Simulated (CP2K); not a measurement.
**C2H2BF2 (SMILES C=[C]B(F)F): AM1**

What is the vertical ionisation energy of C2H2BF2 at AM1? 

Program for the calculation: CP2K 2026.2.

2 further runs of the same task are left out: 1 that didn't finish, 1 set aside as unsound or not needed.

### 1 The structure to begin with

The species is C2H2BF2 (7 atoms), meant as a doublet with charge 0. SMILES: `C=[C]B(F)F`. Geometry: relaxed at GFN2-xTB.

Bond lengths: C1–C2 1.283 Å, C2–B3 1.484 Å, B3–F4 1.331 Å, B3–F5 1.331 Å, C1–H6 1.086 Å, C1–H7 1.085 Å. Angles: C1–C2–B3 179.9°, C2–B3–F4 122.7°, C2–B3–F5 122.7°, F4–B3–F5 114.6°, C2–C1–H6 123.0°, C2–C1–H7 123.2°, H6–C1–H7 113.8°.

### 2 Energy and forces at AM1

The input, molecule.pdb:

```
HETATM    1 C    MOL A   1      -0.360   1.129   0.755  1.00  0.00           C
HETATM    2 C    MOL A   1      -0.031   0.098   0.066  1.00  0.00           C
HETATM    3 B    MOL A   1       0.349  -1.094  -0.732  1.00  0.00           B
HETATM    4 F    MOL A   1      -0.542  -1.831  -1.392  1.00  0.00           F
HETATM    5 F    MOL A   1       1.607  -1.512  -0.846  1.00  0.00           F
HETATM    6 H    MOL A   1      -0.621   1.079   1.808  1.00  0.00           H
HETATM    7 H    MOL A   1      -0.403   2.131   0.341  1.00  0.00           H
END
```

The input, mol.inp:

```
&GLOBAL
    PROJECT mol
    RUN_TYPE ENERGY_FORCE
    PRINT_LEVEL MEDIUM
&END GLOBAL
&FORCE_EVAL
    METHOD QS
    &DFT
        CHARGE 0
        MULTIPLICITY 2
        LSD T
        &QS
            METHOD AM1
            EPS_DEFAULT 1.0E-10
            &SE
                &COULOMB
                    CUTOFF [angstrom] 50
                    RC_RANGE [angstrom] 0
                &END COULOMB
                &EXCHANGE
                    CUTOFF [angstrom] 50
                    RC_RANGE [angstrom] 0
                &END EXCHANGE
            &END SE
        &END QS
        &POISSON
            PERIODIC NONE
            POISSON_SOLVER ANALYTIC
        &END POISSON
        &SCF
            SCF_GUESS ATOMIC
            EPS_SCF 1.0E-06
            MAX_SCF 150
            ADDED_MOS 4
            &DIAGONALIZATION
                ALGORITHM STANDARD
            &END DIAGONALIZATION
            &MIXING
                METHOD DIRECT_P_MIXING
                ALPHA 0.4
            &END MIXING
        &END SCF
        &PRINT
            &MOMENTS
                PERIODIC F
                REFERENCE COM
                MAX_MOMENT 1
            &END MOMENTS
            &MO ON
                ENERGIES T
                OCCUPATION_NUMBERS T
                NDIGITS 6
                &EACH
                    QS_SCF 0
                &END EACH
                ADD_LAST NUMERIC
            &END MO
            &HIRSHFELD OFF
            &END HIRSHFELD
        &END PRINT
    &END DFT
    &SUBSYS
        &CELL
            ABC [angstrom] 10.2 12 11.2
            PERIODIC NONE
        &END CELL
        &TOPOLOGY
            COORD_FILE_NAME molecule.pdb
            COORD_FILE_FORMAT PDB
            CONN_FILE_FORMAT OFF
            &CENTER_COORDINATES
            &END CENTER_COORDINATES
        &END TOPOLOGY
    &END SUBSYS
    &PRINT
        &FORCES ON
        &END FORCES
    &END PRINT
&END FORCE_EVAL
```

The run is started by

```bash
$ OMP_NUM_THREADS=1 cp2k.psmp -i mol.inp > mol.out 2>&1
```

Standard output:

```text
CP2K| version string:                                       CP2K version 2026.2
[...]
 GLOBAL| Method name                                                        CP2K
[...]
 GLOBAL| Run type                                                   ENERGY_FORCE
[...]
                             - Atoms:                                          7
[...]
                             - Spherical basis functions:                     22
[...]
 Number of electrons:                                                         14
[...]
     1 P_Mix/Diag. 0.40E+00    0.0     0.44054637       -42.5200451125 -4.25E+01
[...]
    18 DIIS/Diag.  0.16E-06    0.0     0.00000016       -48.6823362744 -5.40E-12
  *** SCF run converged in    18 steps ***
  Core-core repulsion energy [eV]:                           1721.04968399289669
  Core Hamiltonian energy [eV]:                             -2177.21868485888899
  Two-electron integral energy [eV]:                        -1737.08947706396680
  Electronic energy [eV]:                                   -3045.76342339087250
  Total energy [eV]:                                        -1324.71373939797559
  Atomic reference energy [eV]:                              1319.58537234024107
  Heat of formation [kcal/mol]:                              -118.26296320437368
[...]
 SE_DIPOLE| Moment [Debye]          0.46574124      -1.47313666      -0.98701686
 SE_DIPOLE| Derivative [a.u.]       0.00000000       0.00000000       0.00000000
 ENERGY| Total FORCE_EVAL ( QS ) energy [hartree]            -48.682336274449398
 FORCES| Atomic forces [hartree/bohr]
 FORCES|   Atom     x               y               z               |f|
 FORCES|      1 -2.75222844E-04  4.13582338E-04  9.78329716E-04   1.09723607E-03
 FORCES|      2 -1.81503614E-03  5.70649276E-03  3.76738953E-03   7.07471835E-03
 FORCES|      3  1.32258045E-02 -4.47793745E-02 -3.02015202E-02   5.56079680E-02
 FORCES|      4  2.89234113E-02  1.91148120E-02  1.79958043E-02   3.90613458E-02
 FORCES|      5 -3.67779655E-02  8.81841089E-03  9.13883741E-04   3.78314459E-02
 FORCES|      6 -3.03484535E-03 -1.64306180E-03  1.28188741E-02   1.32752955E-02
 FORCES|      7 -2.46145929E-04  1.23691383E-02 -6.27276123E-03   1.38709662E-02
 FORCES| Sum    -5.55111512E-16  5.27355937E-16 -4.82253126E-16
 FORCES| Total atomic force                                       9.04887370E-16
[...]
```

Wall time 0.88 s (1 thread of Intel Xeon Platinum 8488C (Sapphire Rapids), shared host); peak memory 0.19 GiB.

### 3 The singlet cation, same level

molecule.pdb is that of step 2.

The input, job.inp:

```
&FORCE_EVAL
  METHOD Quickstep
  &DFT
    CHARGE 1
    &QS
      METHOD AM1
      EPS_DEFAULT 1.0E-10
      &SE
        &COULOMB
          CUTOFF [angstrom] 50
          RC_RANGE [angstrom] 0
        &END
        &EXCHANGE
          CUTOFF [angstrom] 50
          RC_RANGE [angstrom] 0
        &END
      &END
    &END
    &POISSON
      PERIODIC NONE
      POISSON_SOLVER ANALYTIC
    &END
    &SCF
      SCF_GUESS ATOMIC
      EPS_SCF 1.0E-06
      MAX_SCF 150
      ADDED_MOS 4
      &DIAGONALIZATION
        ALGORITHM STANDARD
      &END
      &MIXING
        METHOD DIRECT_P_MIXING
        ALPHA 0.4
      &END
    &END
    &PRINT
      &MOMENTS
        PERIODIC F
        REFERENCE COM
        MAX_MOMENT 1
      &END
      &MO ON
        ENERGIES T
        OCCUPATION_NUMBERS T
        NDIGITS 6
        &EACH
          QS_SCF 0
        &END
        ADD_LAST NUMERIC
      &END
      &HIRSHFELD OFF
      &END
    &END
  &END
  &SUBSYS
    &CELL
      ABC 10.2 12 11.2
      PERIODIC NONE
    &END
    &TOPOLOGY
      COORD_FILE_NAME molecule.pdb
      COORD_FILE_FORMAT PDB
      CONN_FILE_FORMAT OFF
      &CENTER_COORDINATES
      &END
    &END
  &END
  &PRINT
    &FORCES ON
    &END
  &END
&END

&GLOBAL
  PROJECT job
  RUN_TYPE ENERGY_FORCE
  PRINT_LEVEL MEDIUM
&END
```

The run is started by

```bash
$ OMP_NUM_THREADS=1 cp2k.psmp -i job.inp -o job.out
```

Standard output:

```text
CP2K| version string:                                       CP2K version 2026.2
[...]
 GLOBAL| Method name                                                        CP2K
[...]
 GLOBAL| Run type                                                   ENERGY_FORCE
[...]
                             - Atoms:                                          7
[...]
                             - Spherical basis functions:                     22
[...]
 Number of electrons:                                                         26
[...]
     1 P_Mix/Diag. 0.40E+00    0.0     0.85445511       -41.9439719338 -4.19E+01
[...]
    16 DIIS/Diag.  0.16E-06    0.0     0.00000039       -48.3375598720 -2.40E-11
  *** SCF run converged in    16 steps ***
  Core-core repulsion energy [eV]:                           1721.04968399289669
  Core Hamiltonian energy [eV]:                             -2137.85850195087323
  Two-electron integral energy [eV]:                        -1797.04615681897189
  Electronic energy [eV]:                                   -3036.38158036035929
  Total energy [eV]:                                        -1315.33189636746260
  Atomic reference energy [eV]:                              1319.58537234024107
  Heat of formation [kcal/mol]:                                98.08749389354766
[...]
 SE_DIPOLE| Moment [Debye]          2.11439191      -6.64340741      -4.45248828
 SE_DIPOLE| Derivative [a.u.]       0.00000000       0.00000000       0.00000000
 ENERGY| Total FORCE_EVAL ( QS ) energy [hartree]            -48.337559872044508
 FORCES| Atomic forces [hartree/bohr]
 FORCES|   Atom     x               y               z               |f|
 FORCES|      1  1.35900154E-02 -4.30078530E-02 -2.81019236E-02   5.31420930E-02
 FORCES|      2 -2.16696010E-02  6.79975212E-02  4.53762331E-02   8.45708994E-02
 FORCES|      3  3.34153010E-02 -1.08114262E-01 -7.25361149E-02   1.34412663E-01
 FORCES|      4  3.56083870E-02  3.38675407E-02  2.95507797E-02   5.73429692E-02
 FORCES|      5 -5.18512254E-02  2.03591574E-02  6.94524298E-03   5.61362741E-02
 FORCES|      6 -7.00766795E-03  2.29229994E-03  2.60926221E-02   2.71143316E-02
 FORCES|      7 -2.08520907E-03  2.66055959E-02 -7.32683933E-03   2.76746889E-02
 FORCES| Sum    -1.31838984E-15  0.00000000E+00 -6.93889390E-17
 FORCES| Total atomic force                                       1.32021460E-15
[...]
```

Run time: 0.86 s. Hardware: 1 thread of Intel Xeon Platinum 8488C (Sapphire Rapids), shared host; peak memory 0.19 GiB.

### 4 What came out

Level: AM1.

| quantity | value |
| --- | --- |
| doublet C2H2BF2: total energy | -48.68234 Eh |
| doublet C2H2BF2: dipole moment | 1.83 D |
| doublet C2H2BF2: HOMO energy (highest over α and β) | -9.85 eV |
| doublet C2H2BF2: LUMO energy (lowest over α and β) | -0.50 eV |
| doublet C2H2BF2: heat of formation at this unrelaxed shape | -118.3 kcal/mol |
| doublet C2H2BF2: largest force on an atom | 2.859 eV/Å |
| singlet cation: total energy | -48.33756 Eh |
| singlet cation: HOMO energy | -18.72 eV |
| singlet cation: LUMO energy | -8.85 eV |
| singlet cation: HOMO–LUMO gap | 9.87 eV |
| singlet cation: heat of formation at this unrelaxed shape | 98.1 kcal/mol |
| singlet cation: largest force on an atom | 6.912 eV/Å |
| vertical ionisation energy (to the singlet cation) | 9.382 eV |

**Reading.** Removing an electron at fixed nuclei costs 9.38 eV (905 kJ/mol). The largest force (doublet C2H2BF2) is 2.86 eV/Å: the shape isn't a stationary point for this species at this level. Only the singlet of the ionised species was computed; a triplet could lie lower.
